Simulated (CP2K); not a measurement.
# CH7AlBFGe (SMILES C[B]([GeH3])[AlH][F]) at PM6

What is the vertical singlet–triplet gap of CH7AlBFGe at PM6? 

The calculation is run with CP2K 2026.2.

5 further runs of the same task are left out: 2 that didn't finish, 3 set aside as unsound or not needed.

**1. The molecule**

CH7AlBFGe: 12 atoms, total charge 0, spin state singlet. As SMILES, `C[B]([GeH3])[AlH][F]`. Geometry: a rough force-field guess. This is one conformer, not always the lowest.

Bond lengths: C1–B2 1.555 Å, B2–Ge3 1.998 Å, B2–Al4 2.039 Å, Al4–F5 1.773 Å, C1–H6 1.132 Å, C1–H7 1.146 Å, C1–H8 1.052 Å, Ge3–H9 1.604 Å, Ge3–H10 1.517 Å, Ge3–H11 1.571 Å, Al4–H12 1.648 Å. Some angles: C1–B2–Ge3 120.3°, C1–B2–Al4 122.3°, Ge3–B2–Al4 117.3°, B2–Al4–F5 123.9°, B2–C1–H6 111.8°, B2–C1–H7 107.8°, B2–C1–H8 112.8°, B2–Ge3–H9 110.1°, B2–Ge3–H10 111.3°, B2–Ge3–H11 109.0°.

**2. The energy at PM6**

File qs.inp:

```
&GLOBAL
  PROJECT_NAME qs
  RUN_TYPE ENERGY
  PRINT_LEVEL MEDIUM
&END GLOBAL

&FORCE_EVAL
  METHOD QUICKSTEP
  &DFT
    CHARGE 0
    MULTIPLICITY 1
    &QS
      METHOD PM6
      EPS_DEFAULT 1.0E-10
      &SE
        &COULOMB
          CUTOFF [angstrom] 50
          RC_RANGE [angstrom] 0
        &END COULOMB
        &EXCHANGE
          CUTOFF [angstrom] 50
          RC_RANGE [angstrom] 0
        &END EXCHANGE
      &END SE
    &END QS
    ! isolated system
    &POISSON
      PERIODIC NONE
      POISSON_SOLVER ANALYTIC
    &END POISSON
    ! self-consistent field
    &SCF
      SCF_GUESS ATOMIC
      EPS_SCF 1.0E-07
      MAX_SCF 40
      &OT ON
        MINIMIZER DIIS
        PRECONDITIONER FULL_SINGLE_INVERSE
      &END OT
      &OUTER_SCF
        EPS_SCF 1.0E-07
        MAX_SCF 5
      &END OUTER_SCF
    &END SCF
    &PRINT
      &MOMENTS
        PERIODIC F
        REFERENCE COM
        MAX_MOMENT 1
      &END MOMENTS
      &MO_CUBES
        NLUMO 3
        NHOMO -1
        WRITE_CUBE F
      &END MO_CUBES
      &HIRSHFELD OFF
      &END HIRSHFELD
    &END PRINT
  &END DFT
  ! atoms, cell and kinds
  &SUBSYS
    &CELL
      ABC [angstrom] 14.8 14.4 14.5
      PERIODIC NONE
    &END CELL
    &COORD
      UNIT bohr
      C     -2.0715178     0.5922402     2.3566775
      B     -0.3265447    -0.1237771     0.1031790
      Ge     2.9390910     1.6935726    -0.4319914
      Al    -1.1642603    -3.0044756    -2.3134027
      F      0.7970865    -3.9330870    -4.8656668
      H     -1.3316900     2.2901591     3.4260735
      H     -3.9536850     1.2880373     1.5433393
      H     -2.3905035    -0.9269107     3.5978496
      H      3.3136348     3.8108217     1.7050999
      H      3.0451047     2.9022414    -3.0286641
      H      5.1757709    -0.2350819    -0.1336036
      H     -3.8873556    -4.4580529    -1.8950174
    &END COORD
    &TOPOLOGY
      &CENTER_COORDINATES
      &END CENTER_COORDINATES
    &END TOPOLOGY
  &END SUBSYS
&END FORCE_EVAL
```

Started as:

```sh
OMP_NUM_THREADS=1 cp2k.psmp qs.inp > qs.out
```

Standard output:

```text
CP2K| version string:                                       CP2K version 2026.2
[...]
 GLOBAL| Method name                                                        CP2K
[...]
 GLOBAL| Run type                                                         ENERGY
[...]
                             - Atoms:                                         12
[...]
                             - Spherical basis functions:                     32
[...]
 Number of electrons:                                                         28
[...]
     1 OT DIIS     0.80E-01    0.0     0.30045954       -27.1157707347 -2.71E+01
[...]
    16 OT DIIS     0.80E-01    0.0     0.00000008       -32.2462347920 -2.79E-12
  *** SCF run converged in    16 steps ***
  Core-core repulsion energy [eV]:                           1510.41496928035781
  Core Hamiltonian energy [eV]:                             -1426.12920082319238
  Two-electron integral energy [eV]:                        -1923.50088262363010
  Electronic energy [eV]:                                   -2387.87964213500709
  Total energy [eV]:                                         -877.46467285464939
  Atomic reference energy [eV]:                               873.61691958489530
  Heat of formation [kcal/mol]:                               -88.73130535267514
[...]
 SE_DIPOLE| Moment [Debye]          2.01166634      -1.14080456      -2.70888268
 SE_DIPOLE| Derivative [a.u.]       0.00000000       0.00000000       0.00000000
 *** WARNING in qs_scf_post_se.F:140 :: Printing of MO cube files not ***
 *** implemented for Semi-Empirical method.                           ***
 ENERGY| Total FORCE_EVAL ( QS ) energy [hartree]            -32.246234792032951
[...]
```

Run time: 0.97 s. Hardware: 1 thread of Arm Neoverse N1, shared host; peak memory 0.14 GiB.

**3. The triplet, same level**

File job.inp:

```
&FORCE_EVAL
  METHOD QS
  &DFT
    MULTIPLICITY 3
    LSD T
    &QS
      METHOD PM6
      EPS_DEFAULT 1.0E-10
      &SE
        &COULOMB
          CUTOFF [angstrom] 50
          RC_RANGE [angstrom] 0
        &END
        &EXCHANGE
          CUTOFF [angstrom] 50
          RC_RANGE [angstrom] 0
        &END
      &END
    &END
    # isolated system
    &POISSON
      PERIODIC NONE
      POISSON_SOLVER ANALYTIC
    &END
    &SCF
      SCF_GUESS ATOMIC
      EPS_SCF 1.0E-07
      MAX_SCF 40
      &OT
        MINIMIZER DIIS
        PRECONDITIONER FULL_ALL
      &END
      &OUTER_SCF
        EPS_SCF 1.0E-07
        MAX_SCF 5
      &END
    &END
    &PRINT
      &MOMENTS
        PERIODIC F
        REFERENCE COM
        MAX_MOMENT 1
      &END
      &MO_CUBES
        NLUMO 5
        NHOMO -1
        WRITE_CUBE F
      &END
      &HIRSHFELD OFF
      &END
    &END
  &END
  &SUBSYS
    &CELL
      ABC 14.8 14.4 14.5
      PERIODIC NONE
    &END
    &COORD
      UNIT bohr
      C     -2.0715178     0.5922402     2.3566775
      B     -0.3265447    -0.1237771     0.1031790
      Ge     2.9390910     1.6935726    -0.4319914
      Al    -1.1642603    -3.0044756    -2.3134027
      F      0.7970865    -3.9330870    -4.8656668
      H     -1.3316900     2.2901591     3.4260735
      H     -3.9536850     1.2880373     1.5433393
      H     -2.3905035    -0.9269107     3.5978496
      H      3.3136348     3.8108217     1.7050999
      H      3.0451047     2.9022414    -3.0286641
      H      5.1757709    -0.2350819    -0.1336036
      H     -3.8873556    -4.4580529    -1.8950174
    &END
    &TOPOLOGY
      &CENTER_COORDINATES
      &END
    &END
  &END
&END
&GLOBAL
  PROJECT_NAME job
  RUN_TYPE ENERGY
  PRINT_LEVEL MEDIUM
&END
```

Started as:

```sh
OMP_NUM_THREADS=1 cp2k.psmp job.inp > job.out
```

Standard output:

```text
CP2K| version string:                                       CP2K version 2026.2
[...]
 GLOBAL| Method name                                                        CP2K
[...]
 GLOBAL| Run type                                                         ENERGY
[...]
                             - Atoms:                                         12
[...]
                             - Spherical basis functions:                     32
[...]
 Number of electrons:                                                         15
[...]
     1 OT DIIS     0.15E+00    0.0     0.13706947       -27.0614798858 -2.71E+01
[...]
    14 OT DIIS     0.15E+00    0.0     0.00000006       -32.1498892757 -6.37E-12
  *** SCF run converged in    14 steps ***
  Core-core repulsion energy [eV]:                           1510.41496928035781
  Core Hamiltonian energy [eV]:                             -1417.38570545280299
  Two-electron integral energy [eV]:                        -1935.74448370727441
  Electronic energy [eV]:                                   -2385.25794730644020
  Total energy [eV]:                                         -874.84297802608228
  Atomic reference energy [eV]:                               873.61691958489530
  Heat of formation [kcal/mol]:                               -28.27358156780712
[...]
 SE_DIPOLE| Moment [Debye]          0.55830287      -1.39413030      -2.00523403
 SE_DIPOLE| Derivative [a.u.]       0.00000000       0.00000000       0.00000000
 *** WARNING in qs_scf_post_se.F:140 :: Printing of MO cube files not ***
 *** implemented for Semi-Empirical method.                           ***
 ENERGY| Total FORCE_EVAL ( QS ) energy [hartree]            -32.149889275671590
[...]
```

It took 1.6 s on 1 thread of Arm Neoverse N1, shared host; peak memory 0.14 GiB.

**4. What came out**

Level: PM6.

| quantity | value |
| --- | --- |
| singlet: total energy | -32.24623 Eh |
| singlet: dipole moment | 3.56 D |
| singlet: heat of formation | -88.7 kcal/mol |
| triplet: total energy | -32.14989 Eh |
| triplet: dipole moment | 2.51 D |
| triplet: heat of formation | -28.3 kcal/mol |
| vertical energy of the triplet above the singlet | 2.622 eV |

What this shows: At this shape the triplet lies 2.62 eV (60 kcal/mol) above the singlet.
